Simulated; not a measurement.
# C6H4F2 (1,2-difluorobenzene): B3LYP/6-31G(d) (spherical functions)

Aim: the electronic atomisation energy of C6H4F2 (1,2-difluorobenzene) at B3LYP/6-31G* (spherical functions), from 4 runs. 

The results are computed with an electronic-structure code.

44 further runs of the same task are left out: 44 set aside as unsound or not needed. Runs told in other sessions of the task aren't counted.

### 1 The system as given

C6H4F2 has 12 atoms, charge 0, and is taken as a singlet. As SMILES, `Fc1ccccc1F`. Geometry: relaxed at PBE0-D4/def2-TZVP.

Bond lengths: F1–C2 1.332 Å, C2–C3 1.379 Å, C3–C4 1.388 Å, C4–C5 1.386 Å, C5–C6 1.388 Å, C2–C7 1.387 Å, C6–C7 1.379 Å, C7–F8 1.332 Å, C3–H9 1.083 Å, C4–H10 1.083 Å, C5–H11 1.083 Å, C6–H12 1.083 Å. Some angles: F1–C2–C3 120.4°, F1–C2–C7 119.2°, C3–C2–C7 120.4°, C2–C3–C4 119.4°, C3–C4–C5 120.2°, C4–C5–C6 120.2°, C5–C6–C7 119.4°, C2–C7–C6 120.4°, C2–C7–F8 119.2°, C6–C7–F8 120.4°.

### 2 The energy at B3LYP/6-31G(d) (spherical functions)

Input file molecule.yaml:

```yaml
basis:
  gaussian:
    orbitals: 6-31G_st_-spherical.json
crystal:
  periodic: [false, false, false]
  atoms:
    - symbol: F
      position_ang: [0.529800, -1.275780, 2.289700]
    - symbol: C
      position_ang: [0.281210, -0.624590, 1.154620]
    - symbol: C
      position_ang: [0.959140, 0.538320, 0.853380]
    - symbol: C
      position_ang: [0.682690, 1.198640, -0.335280]
    - symbol: C
      position_ang: [-0.266080, 0.692850, -1.210110]
    - symbol: C
      position_ang: [-0.945740, -0.477280, -0.903200]
    - symbol: C
      position_ang: [-0.667800, -1.130620, 0.279420]
    - symbol: F
      position_ang: [-1.307580, -2.255390, 0.595380]
    - symbol: H
      position_ang: [1.695040, 0.909930, 1.555870]
    - symbol: H
      position_ang: [1.213360, 2.111870, -0.574460]
    - symbol: H
      position_ang: [-0.482110, 1.207920, -2.137930]
    - symbol: H
      position_ang: [-1.691930, -0.895860, -1.567390]
output:
  orbitals: {seedname: orbitals}
accuracy: high
hamiltonian:
  xc: {name: B3LYP}
```

The basis set 6-31G* is read from a file made from the Basis Set Exchange's data (not shown).

Launch:

```bash
$ dft run molecule.yaml --threads 1 --pin off --max-ram 3480MiB --events-out events.jsonl --progress --plain --runs-dir runs
```

Log:

```text
Warning: RAYON_NUM_THREADS=1 ignored (pool sized by the plan → 1); use --threads N
Functional definition: B3LYP
  name "B3LYP"
  parameter a0 = 0.2
  parameter ax = 0.72
  parameter ac = 0.81
  exchange = (1 - a0 - ax)*slater_x + ax*b88_x + a0*exact_x
  correlation = (1 - ac)*vwn_rpa_c + ac*lyp_c
2911 factors; integrals over basis functions are off by at most 7.6e-9 eV
mean field evaluation 1: about -11713.7698 eV, gradient 5.0e1 eV
mean field evaluation 2: about -11710.7547 eV, gradient 5.9e1 eV
mean field evaluation 4: about -11719.6722 eV, gradient 3.1e0 eV
mean field evaluation 8: about -11719.9888 eV, gradient 6.5e-1 eV
mean field evaluation 16: about -11719.9895 eV, gradient 3.4e-5 eV
mean field -11719.98948701 eV, -430.7016695535 hartree, gradient 2.2e-8 eV, S^2 0.000000; 0 other end points of the search recorded, 0 dependent functions left out
reference -11719.98952146 eV, -430.7016708195 hartree; 29, 29 occupied and 91, 91 virtual orbitals, 2911 factors
Total energy: -11719.98952146 eV, -430.7016708195 hartree
```

Run time: 9.3 s. Hardware: 1 thread of Intel Xeon 6975P-C (Granite Rapids), shared host; peak memory 0.55 GiB.

### 3 The C atom

Input file molecule.yaml:

```yaml
crystal:
  periodic: [false, false, false]
  atoms:
    - symbol: C
      position_ang: [0.000000, 0.000000, 0.000000]
basis:
  gaussian:
    orbitals: 6-31G_st_-spherical.json
magnetization:
  spin_polarized: true
  initial_magnetization: 2
hamiltonian:
  xc: {name: B3LYP}
accuracy: high
```

The basis set 6-31G* is read from a file made from the Basis Set Exchange's data (not shown).

Run the same way, it converges to -37.84469 Eh (log not shown).

### 4 The F atom, same level

Input file molecule.yaml:

```yaml
crystal:
  periodic: [false, false, false]
  atoms:
    - {symbol: F, position_ang: [0.000000, 0.000000, 0.000000]}
basis:
  gaussian: {orbitals: 6-31G_st_-spherical.json}
magnetization: {spin_polarized: true, initial_magnetization: 1}
hamiltonian: {xc: {name: B3LYP}}
accuracy: high
```

The basis set 6-31G* is read from a file made from the Basis Set Exchange's data (not shown).

Run the same way, it converges to -99.71458 Eh (log not shown).

### 5 The H atom at the same level

Input file input.yaml:

```yaml
crystal:
  periodic: [false, false, false]
  atoms:
    - {symbol: H, position_ang: [0.000000, 0.000000, 0.000000]}
basis:
  gaussian: {orbitals: "6-31G*"}
magnetization: {spin_polarized: true, initial_magnetization: 1}
hamiltonian: {xc: {name: B3LYP}}
accuracy: high
```

Run the same way, it converges to -0.50027 Eh (log not shown).

### 6 Results

At B3LYP/6-31G* (spherical functions):

```
                     quantity          value
       molecule: total energy  -430.70167 Eh
        molecule: HOMO energy       -6.68 eV
        molecule: LUMO energy       -0.27 eV
      molecule: HOMO–LUMO gap        6.41 eV
         C atom: total energy   -37.84469 Eh
                 C atom: ⟨S²⟩          2.002
         F atom: total energy   -99.71458 Eh
                 F atom: ⟨S²⟩          0.751
         H atom: total energy    -0.50027 Eh
                 H atom: ⟨S²⟩          0.750
electronic atomisation energy      59.954 eV
```

Taking the molecule apart into free atoms costs 59.95 eV (5785 kJ/mol), before zero-point energy and without spin-orbit coupling.
